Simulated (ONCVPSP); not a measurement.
**Co: generating and testing an ONCV potential**

Aim: build the potential from the settings below, then test how well it stands in for the atom: other configurations, scattering, ghost states and the plane-wave cutoff that it needs.

Program: ONCVPSP 4.0.1.1 (patched build). Reference atom: LDA (Perdew-Wang 92), scalar-relativistic, spherical and spin-unpolarised. All values are calculated.

## Step 1: Starting point

The settings as typed:

| Item | Value |
| --- | --- |
| element | cobalt (Co, Z = 27) |
| type | optimised norm-conserving Vanderbilt (ONCV) |
| frozen core | [Ne] |
| valence charge | 17 |
| reference configuration | 3s2 3p6 3d7 4s2 |
| partial waves | 3s+4s: rc 1.45 bohr, ncon 4, nbas 7, qcut 10.8 1/bohr, 2 projectors; 3p: rc 1.25 bohr, ncon 4, nbas 7, qcut 11.5 1/bohr, 1 projector; 3d: rc 1.20 bohr, ncon 5, nbas 10, qcut 15.4 1/bohr, 2 projectors, debl 0.4 Ha |
| local potential | polynomial inside 1.00 bohr (lpopt 5, dvloc0 0 Ha) |
| core correction | not asked for |

An earlier all-electron run gives the scale for the radii.

All-electron outer shells of the reference configuration (LDA (PZ), scalar-relativistic, ld1.x):

| shell | level (eV) | outermost node (bohr) | outermost maximum (bohr) |
| --- | --- | --- | --- |
| 2p | -769.46 | – | 0.17 |
| 3s | -101.87 | 0.31 | 0.67 |
| 3p | -65.51 | 0.28 | 0.68 |
| 3d | -8.46 | – | 0.66 |
| 4s | -5.68 | 0.96 | 2.29 |
| 4p | -1.39 | 1.05 | 3.21 |

## Step 2: Generation

Contents of Co.dat:

```
# ATOM AND REFERENCE CONFIGURATION
# atsym  z   nc   nv     iexc    psfile
  Co 27.00    3    4  -001012      upf
#
#   n    l    f
    1    0    2.00
    2    0    2.00
    2    1    6.00
    3    0    2.00
    3    1    6.00
    3    2    7.00
    4    0    2.00
#
# PSEUDOPOTENTIAL AND OPTIMIZATION
# lmax
    2
#
#   l,   rc,      ep,       ncon, nbas, qcut
    0    1.45    0.00    4    7   10.80
    1    1.25    0.00    4    7   11.50
    2    1.20    0.00    5   10   15.40
#
# LOCAL POTENTIAL
# lloc, lpopt,  rc(5),   dvloc0
    4    5    1.00    0.00
#
# VANDERBILT-KLEINMAN-BYLANDER PROJECTORs
# l, nproj, debl
    0    2    0.80
    1    1    3.20
    2    2    0.40
#
# MODEL CORE CHARGE
# icmod, fcfact, rcfact
    0    0.00    0.00
#
# LOG DERIVATIVE ANALYSIS
# epsh1, epsh2, depsh
   -5.00    5.00    0.04
#
# OUTPUT GRID
# rlmax, drl
    6.00    0.01
#
# TEST CONFIGURATIONS
# ncnf
    4
# nvcnf
#   n    l    f
    4
    3    0    2.00
    3    1    6.00
    3    2    7.00
    4    0    1.00
#
    4
    3    0    2.00
    3    1    6.00
    3    2    7.00
    4    0    0.00
#
    4
    3    0    2.00
    3    1    6.00
    3    2    6.00
    4    0    0.00
#
    4
    3    0    2.00
    3    1    6.00
    3    2    7.50
    4    0    1.50
#
```

Command:

```console
oncvpsp.x < Co.dat > Co.out
```

What the program wrote to Co.out (without the consistency checks and plot data):

```text
ONCVPSP  (Optimized Norm-Conservinng Vanderbilt PSeudopotential)
scalar-relativistic version 4.0.1.1, modified

#   n    l    f        energy (Ha)
    1    0    2.00    -2.7843962E+02
    2    0    2.00    -3.2967196E+01
    2    1    6.00    -2.8276502E+01
    3    0    2.00    -3.7437557E+00
    3    1    6.00    -2.4076513E+00
    3    2    7.00    -3.1094340E-01
    4    0    2.00    -2.0850416E-01

Reference configufation results
  iterations    30
  all-electron total energy (Ha)   -1.39077762D+03

Begin loop to  construct optimized pseudo wave functions
and semi-local pseudopoentials for all angular momenta

Calculating optimized projector #   1

 for l=   0

    Fraction of norm inside rc  0.973695
    Optimizing pswf for qcut=  10.81 a_B^-1,  ecut=  58.45 Ha
    Residual kinetic energy error=  2.85D-08 Ha

    Energy error per electron        Cutoff
         Ha          eV             Ha
         0.01000     0.27211       19.28
         0.00100     0.02721       31.03
         0.00010     0.00272       39.01
         0.00001     0.00027       45.67

Calculating optimized projector #   2

 for l=   0

    Fraction of norm inside rc  0.062105
    Optimizing pswf for qcut=  10.81 a_B^-1,  ecut=  58.45 Ha
    Residual kinetic energy error=  1.31D-08 Ha

    Energy error per electron        Cutoff
         Ha          eV             Ha
         0.01000     0.27211        7.92
         0.00100     0.02721       25.82
         0.00010     0.00272       36.17
         0.00001     0.00027       43.71

Calculating optimized projector #   1

 for l=   1

    Fraction of norm inside rc  0.895464
    Optimizing pswf for qcut=  11.48 a_B^-1,  ecut=  65.95 Ha
    Residual kinetic energy error=  8.59D-08 Ha

    Energy error per electron        Cutoff
         Ha          eV             Ha
         0.01000     0.27211       30.45
         0.00100     0.02721       39.48
         0.00010     0.00272       47.42
         0.00001     0.00027       54.19

   Wellstate for l =  2  n =  4
     eigenvalue =   0.0891
     asymptotic potential =   0.5891
     half-point radius = 17.3186

Calculating optimized projector #   1

 for l=   2

    Fraction of norm inside rc  0.685592
    Optimizing pswf for qcut=  15.41 a_B^-1,  ecut= 118.74 Ha
    Residual kinetic energy error=  3.00D-07 Ha

    Energy error per electron        Cutoff
         Ha          eV             Ha
         0.01000     0.27211       68.17
         0.00100     0.02721       82.60
         0.00010     0.00272       94.19
         0.00001     0.00027      103.91

Calculating optimized projector #   2

 for l=   2

    Fraction of norm inside rc  0.010197
    Optimizing pswf for qcut=  15.41 a_B^-1,  ecut= 118.74 Ha
    Residual kinetic energy error=  1.99D-09 Ha

    Energy error per electron        Cutoff
         Ha          eV             Ha
         0.01000     0.27211       34.64
         0.00100     0.02721       55.94
         0.00010     0.00272       73.04
         0.00001     0.00027       86.93

Construct Vanderbilt / Kleinmman-Bylander projectors

B matrix Hermiticity error, ll=   0
   1   2    3.5534E-04

  Orthonormal projector coefficients  1.0745E+01  1.7958E+00

B matrix Hermiticity error, ll=   2
   1   2    1.2822E-05

  Orthonormal projector coefficients -1.4240E+01 -3.4383E+00

Pseudoatom total energy -145.300394

Diagnostic tests using Vanderbilt-Kleinman-Bylander pseudopotentials
  1 or more projectors used as specified by nproj input data

   l    rcore       rmatch      e in        delta e   norm test  slope test

   0   1.4527869   1.4968967  -3.7437557   0.0000060   1.0002040   1.0001812
   0   1.4527869   1.4968967  -0.2085042   0.0000033   1.0000304   1.0000228

   1   1.2509859   1.2889685  -2.4076513  -0.0000072   0.9999930   1.0000036

   2   1.2068812   1.2435247  -0.3109434  -0.0000045   1.0001207   1.0001277
   2   1.2068812   1.2435247   0.0890566  -0.0000045   1.0002063   1.0002063

 Testing for bound ghosts
   n   l    E NL Schr. Eq   E Basis Diag.   E Cutoff

   1   0       -3.743750       -3.743749     90.35
   2   0       -0.208501       -0.126239     90.35

   2   1       -2.407659       -2.407627     99.43

   3   2       -0.310948       -0.302493    380.42

 Testing for highly-localized positive-energy ghosts
       l    <radius>/rc     E Basis Diag.   E Cutoff

Test configuration 0

   n   l     f        eae           eps        diff
   1   0  2.0000 -278.43961764
   2   0  2.0000  -32.96719592
   2   1  6.0000  -28.27650171
   3   0  2.0000   -3.74375572   -3.74374970    6.02D-06
   3   1  6.0000   -2.40765133   -2.40765857   -7.23D-06
   3   2  7.0000   -0.31094340   -0.31094788   -4.48D-06
   4   0  2.0000   -0.20850416   -0.20850084    3.32D-06

    Total energies and differences
      AE_ref= -1.39077762D+03  AE_tst= -1.39077762D+03  dif=  0.00D+00
      PS_ref= -1.45300394D+02  PS_tst= -1.45300394D+02  dif=  4.55D-13
      PSP excitation error= -4.55D-13

Test configuration 1

   n   l     f        eae           eps        diff
   1   0  2.0000 -278.76873356
   2   0  2.0000  -33.28926021
   2   1  6.0000  -28.59917884
   3   0  2.0000   -4.07085381   -4.07062047    2.33D-04
   3   1  6.0000   -2.73511712   -2.73500149    1.16D-04
   3   2  7.0000   -0.63530746   -0.63546482   -1.57D-04
   4   0  1.0000   -0.48042691   -0.48037145    5.55D-05

    Total energies and differences
      AE_ref= -1.39077762D+03  AE_tst= -1.39043626D+03  dif=  3.41D-01
      PS_ref= -1.45300394D+02  PS_tst= -1.44959029D+02  dif=  3.41D-01
      PSP excitation error= -7.87D-06

Test configuration 2

   n   l     f        eae           eps        diff
   1   0  2.0000 -279.15070235
   2   0  2.0000  -33.66025973
   2   1  6.0000  -28.97112778
   3   0  2.0000   -4.44798890   -4.44752974    4.59D-04
   3   1  6.0000   -3.11245936   -3.11220619    2.53D-04
   3   2  7.0000   -1.00676468   -1.00717795   -4.13D-04

    Total energies and differences
      AE_ref= -1.39077762D+03  AE_tst= -1.38980865D+03  dif=  9.69D-01
      PS_ref= -1.45300394D+02  PS_tst= -1.44331468D+02  dif=  9.69D-01
      PSP excitation error=  4.29D-05

Test configuration 3

   n   l     f        eae           eps        diff
   1   0  2.0000 -279.88273275
   2   0  2.0000  -34.41401654
   2   1  6.0000  -29.72276643
   3   0  2.0000   -5.15475253   -5.15654440   -1.79D-03
   3   1  6.0000   -3.81085402   -3.81112406   -2.70D-04
   3   2  6.0000   -1.67140736   -1.67070840    6.99D-04

    Total energies and differences
      AE_ref= -1.39077762D+03  AE_tst= -1.38847857D+03  dif=  2.30D+00
      PS_ref= -1.45300394D+02  PS_tst= -1.43001286D+02  dif=  2.30D+00
      PSP excitation error= -5.71D-05

Test configuration 4

   n   l     f        eae           eps        diff
   1   0  2.0000 -278.34475435
   2   0  2.0000  -32.86055961
   2   1  6.0000  -28.17104747
   3   0  2.0000   -3.64890839   -3.64828862    6.20D-04
   3   1  6.0000   -2.31541044   -2.31508111    3.29D-04
   3   2  7.5000   -0.23170755   -0.23186142   -1.54D-04
   4   0  1.5000   -0.18772930   -0.18764997    7.93D-05

    Total energies and differences
      AE_ref= -1.39077762D+03  AE_tst= -1.39081380D+03  dif= -3.62D-02
      PS_ref= -1.45300394D+02  PS_tst= -1.45336629D+02  dif= -3.62D-02
      PSP excitation error=  5.58D-05
```

Run time: 5 s. Hardware: 1 thread of Neoverse-N1, shared host.

All-electron and pseudo partial waves u(r) = r·R(r), from the program's wave files:

```tsv
r (bohr)	3s AE	3s PS	3p AE	3p PS
0.072	0.0148	0.1821	-0.4369	0.0384
0.145	-0.6210	0.3641	-0.6228	0.1494
0.217	-0.5875	0.5375	-0.3837	0.3133
0.290	-0.1645	0.7025	0.0362	0.5102
0.362	0.3322	0.8487	0.4488	0.7084
0.435	0.7563	0.9735	0.7826	0.8888
0.507	1.0449	1.0675	1.0077	1.0289
0.580	1.2079	1.1286	1.1375	1.1223
0.652	1.2658	1.1531	1.1879	1.1649
0.725	1.2496	1.1427	1.1815	1.1628
0.798	1.1844	1.1009	1.1360	1.1243
0.870	1.0919	1.0348	1.0671	1.0610
0.942	0.9861	0.9514	0.9851	0.9825
1.015	0.8753	0.8566	0.8962	0.8953
1.088	0.7673	0.7585	0.8069	0.8067
1.160	0.6674	0.6638	0.7217	0.7217
1.232	0.5761	0.5749	0.6414	0.6414
1.305	0.4931	0.4928	0.5661	0.5661
1.378	0.4199	0.4198	0.4974	0.4974
1.450	0.3568	0.3567	0.4363	0.4363
1.522	0.3021	0.3020	0.3816	0.3816
1.595	0.2544	0.2543	0.3323	0.3323
1.668	0.2136	0.2136	0.2887	0.2887
1.740	0.1794	0.1794	0.2508	0.2508
1.812	0.1504	0.1504	0.2176	0.2176
1.885	0.1256	0.1255	0.1882	0.1882
```

## Step 3: Transferability, from the output's test configurations

The tests as a table, with energies relative to 3s2 3p6 3d7 4s2.

```tsv
valence configuration	charge	ΔE all-electron (eV)	error AE − PS (meV)
3s2 3p6 3d7 4s1	+1	9.289	-0.2
3s2 3p6 3d7 4s0	+2	26.367	+1.2
3s2 3p6 3d6 4s0	+3	62.560	-1.6
3s2 3p6 3d7.5 4s1.5	0	-0.984	+1.5
```

## Step 4: Does it scatter like the atom?

Taken from the files of the generation run. The phase is arctan(r·R′/R) of the radial function R, unwrapped, with energies in Ha. A pole is an energy at which the radial function vanishes at the test radius. The pseudo phase is shifted by a multiple of π to meet the all-electron one at the reference energy. Levels narrower than the energy grid can be missing from the poles. The last column is the largest difference on the grid between −0.5 and +0.5 Ha.

| channel | radius (bohr) | reference (Ha) | poles AE | poles PS | window around the reference with phases within 0.05 rad (Ha) | largest difference near zero (rad) |
| --- | --- | --- | --- | --- | --- | --- |
| s | 1.47 | -0.21 | -3.45 | -3.45 | the whole range | 0.000 |
| p | 1.27 | -2.41 | -1.49 | -1.50 | below 1.0 | 0.023 |
| d | 1.22 | -0.31 | 0.95 | 0.95 | the whole range | 0.000 |

Phases (rad) along the scan:

```tsv
E (Ha)	p AE	p PS	d AE	d PS
-4.96	1.044	1.038	1.206	1.206
-4.48	0.924	0.917	1.176	1.176
-4.00	0.698	0.687	1.138	1.138
-3.52	0.197	0.181	1.088	1.088
-3.04	-0.632	-0.639	1.018	1.018
-2.56	-1.167	-1.167	0.913	0.913
-2.08	-1.412	-1.413	0.739	0.739
-1.60	-1.547	-1.549	0.418	0.418
-1.12	-1.637	-1.642	-0.163	-0.163
-0.64	-1.708	-1.717	-0.803	-0.803
-0.16	-1.771	-1.786	-1.191	-1.191
0.32	-1.835	-1.859	-1.403	-1.403
0.80	-1.907	-1.944	-1.538	-1.538
1.28	-1.994	-2.056	-1.637	-1.637
1.76	-2.109	-2.218	-1.722	-1.722
2.24	-2.275	-2.474	-1.806	-1.806
2.72	-2.528	-2.884	-1.900	-1.900
3.20	-2.909	-3.404	-2.018	-2.018
3.68	-3.372	-3.832	-2.185	-2.184
4.16	-3.768	-4.100	-2.444	-2.441
4.64	-4.033	-4.265	-2.851	-2.844
```

## Step 5: Plane-wave cutoff and ghosts

Read off the output, the cutoffs (Ha) at which the residual kinetic energy of the hardest occupied pseudo-wave falls to 1 and 0.1 mHa per electron: 83 Ha and 94 Ha.

The program's own ghost test: no bound ghost flagged; no localised positive-energy state flagged.

Cutoff (Ha) at which the first wave of each channel reaches a given error (Ha per electron):

```tsv
error	s	p	d
1.0e-02	19.3	30.4	68.2
3.2e-03	26.0	35.1	75.6
1.0e-03	31.0	39.5	82.6
3.2e-04	35.3	43.6	88.7
1.0e-04	39.0	47.4	94.2
3.2e-05	42.3	51.0	99.6
1.0e-05	45.7	54.2	103.9
```

## Step 6: Results

| quantity | value |
| --- | --- |
| cutoffs for 1 and 0.1 mHa per electron, occupied waves | 83 Ha and 94 Ha |
| bound ghosts | none found |
| GHOST(+) flags | none at low energy |
| largest test error (AE − PS) | -1.6 meV, for 3s2 3p6 3d6 4s0 |
| largest phase difference near zero energy, channels read | 0.023 rad |

**Reading.** By total energies transferability is very good: the largest error is 1.6 meV on 62.6 eV, for 3s2 3p6 3d6 4s0. By its cutoff, 83 Ha for the looser tolerance, it is very hard. At the looser tolerance the 3d wave is the slowest; 3p needs 39 Ha. No bound ghost shows below the valence levels. Near zero energy the phases of the channels with partial waves agree within 0.023 rad.
